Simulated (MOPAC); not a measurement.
**BSi2NH6 (SMILES B1N[SiH2][SiH2]1) at AM1 (COSMO acetone, electric field (1, 0.5, -0.5) V/angstrom)**

Wanted: a geometry optimisation of BSi2NH6. 

The calculation is run with MOPAC 23.2.5.

## 1. Starting point

BSi2NH6 has 10 atoms, charge 0, and is taken as a singlet. As SMILES, `B1N[SiH2][SiH2]1`. The shape is that of a GFN2-xTB optimisation. The run starts from this shape.

Bond lengths: B1–N2 1.394 Å, N2–Si3 1.786 Å, B1–Si4 1.979 Å, Si3–Si4 2.341 Å, B1–H5 1.173 Å, N2–H6 1.011 Å, Si3–H7 1.471 Å, Si3–H8 1.471 Å, Si4–H9 1.476 Å, Si4–H10 1.476 Å. Some angles: B1–N2–Si3 110.5°, N2–B1–Si4 98.8°, N2–Si3–Si4 76.4°, B1–Si4–Si3 74.2°, B1–N2–H6 125.0°, Si3–N2–H6 124.4°, N2–B1–H5 122.8°, Si4–B1–H5 138.4°, N2–Si3–H7 106.5°, N2–Si3–H8 106.4°.

## 2. A structure relaxation at AM1 (COSMO acetone, electric field (1, 0.5, -0.5) V/angstrom)

File job.mop:

```
AM1 EPS=20.5 BFGS CYCLES=200 FIELD=(1.0,0.5,-0.5) SINGLET AUX(PRECISION=9) THREADS=1
AM1 optimise

B     0.000000  0    0.000000  0    0.000000  0   0   0   0
N     1.394158  1    0.000000  0    0.000000  0   1   0   0
Si    1.785620  1  110.518040  1    0.000000  0   2   1   0
Si    1.978799  1   98.818090  1    0.123900  1   1   2   3
H     1.173045  1  122.750600  1 -179.987580  1   1   2   3
H     1.010699  1  125.045080  1   -0.079070  1   2   1   5
H     1.471050  1  106.506280  1   55.846020  1   3   2   6
H     1.471419  1  104.931550  1  112.577800  1   3   7   2
H     1.475695  1  123.764090  1   71.047920  1   4   1   5
H     1.475507  1  103.817300  1  148.236140  1   4   9   1
```

Started as:

```sh
$ mopac job.mop
```

job.out:

```text
MOPAC v23.2.5
AM1 CALCULATION RESULTS
[...]
           Empirical Formula: H6 N B Si2  =    10 atoms
      MOLECULAR POINT GROUP   :   Cs
[...]
 CYCLE:     1 TIME:   0.008 TIME LEFT:  2.00D  GRAD.:    70.512 HEAT: -23.88703
[...]
 CYCLE:    27 TIME:   0.008 TIME LEFT:  2.00D  GRAD.:     3.603 HEAT: -69.63275
[...]
     SCF FIELD WAS ACHIEVED
[...]
          FINAL HEAT OF FORMATION =        -69.73741 KCAL/MOL =    -291.78131 KJ/MOL
          VAN DER WAALS AREA      =        147.82 SQUARE ANGSTROMS
          DIELECTRIC ENERGY       =         -2.39042 EV
          COSMO AREA              =        147.82 SQUARE ANGSTROMS
          COSMO VOLUME            =        141.58 CUBIC ANGSTROMS
          GRADIENT NORM           =          4.06259          =       1.28470 PER ATOM
          IONIZATION POTENTIAL    =         10.021377 EV
          HOMO LUMO ENERGIES (EV) =        -10.021 -1.062
          NO. OF FILLED LEVELS    =         11
          MOLECULAR WEIGHT        =         87.0351         POINT GROUP:  C1
[...]
                             CARTESIAN COORDINATES
   1    B        0.000000000     0.000000000     0.000000000
   2    N        1.332295590     0.000000000     0.000000000
   3   Si        2.478990427     1.303689811     0.000000000
   4   Si       -1.778845069    -0.034112974     0.236287407
   5    H       -0.590530921    -1.219289048     0.120466960
   6    H        1.722154459    -0.909197968     0.096839990
   7    H        2.534889259     2.088117099    -1.283719700
   8    H        2.443144052     2.375847915     1.010183248
   9    H       -2.262264672     0.210951977     1.584293448
  10    H       -2.467601906     0.072944683    -1.020906773
           Empirical Formula: H6 N B Si2  =    10 atoms
[...]
              NET ATOMIC CHARGES AND DIPOLE CONTRIBUTIONS
  ATOM NO.   TYPE          CHARGE      No. of ELECS.   s-Pop       p-Pop
    1          B          -0.116120        3.1161     1.40295     1.71317
    2          N          -0.434566        5.4346     1.47644     3.95813
    3         Si          -0.133860        4.1339     0.94881     3.18505
    4         Si           1.346462        2.6535     0.87431     1.77923
    5          H          -0.151850        1.1519     1.15185
    6          H           0.204459        0.7955     0.79554
    7          H          -0.339700        1.3397     1.33970
    8          H          -0.220547        1.2205     1.22055
    9          H          -0.014310        1.0143     1.01431
   10          H          -0.139967        1.1400     1.13997
 DIPOLE           X         Y         Z       TOTAL
 POINT-CHG.   -18.667    -7.050     3.137    20.199
 HYBRID        -0.805    -1.055    -0.533     1.430
 SUM          -19.471    -8.105     2.604    21.251
[...]
 * JOB ENDED NORMALLY *
[...]
```

Wall time 0.32 s (1 thread of Arm Neoverse N1, shared host).

Step by step:

| step | energy from the first frame kept (eV) |
| --- | --- |
| 0 | 0.0000 |
| 2 | -0.2866 |
| 4 | -0.4071 |
| 6 | -0.9070 |
| 8 | -1.3499 |
| 10 | -1.5851 |
| 12 | -1.6815 |
| 14 | -1.7051 |
| 16 | -1.7664 |
| 18 | -1.9135 |
| 20 | -1.9499 |
| 22 | -1.9659 |
| 24 | -1.9766 |
| 26 | -1.9837 |

After the run. Bond lengths: B1–N2 1.332 Å, N2–Si3 1.736 Å, B1–Si4 1.795 Å, B1–H5 1.360 Å, N2–H6 0.994 Å, Si3–H7 1.505 Å, Si3–H8 1.474 Å, Si4–H9 1.453 Å, Si4–H10 1.437 Å. Some angles: B1–N2–Si3 131.3°, N2–B1–Si4 172.4°, B1–N2–H6 113.1°, Si3–N2–H6 115.3°, N2–B1–H5 115.7°, Si4–B1–H5 62.7°, N2–Si3–H7 114.6°, N2–Si3–H8 122.0°, B1–Si4–H9 116.7°, B1–Si4–H10 111.0°.

## 3. Results

Level: AM1 (COSMO acetone, electric field (1, 0.5, -0.5) V/angstrom).

| quantity | value |
| --- | --- |
| dipole moment | 21.25 D |
| HOMO–LUMO gap | 8.96 eV |
| heat of formation | -69.7 kcal/mol |

In words: At the final geometry: Bond lengths: B1–N2 1.332 Å, N2–Si3 1.736 Å, B1–Si4 1.795 Å, B1–H5 1.360 Å, N2–H6 0.994 Å, Si3–H7 1.505 Å, Si3–H8 1.474 Å, Si4–H9 1.453 Å, Si4–H10 1.437 Å. Some angles: B1–N2–Si3 131.3°, N2–B1–Si4 172.4°, B1–N2–H6 113.1°, Si3–N2–H6 115.3°, N2–B1–H5 115.7°, Si4–B1–H5 62.7°, N2–Si3–H7 114.6°, N2–Si3–H8 122.0°, B1–Si4–H9 116.7°, B1–Si4–H10 111.0°. The optimisation stopped short of its gradient threshold. Bonds broke or formed on the way.
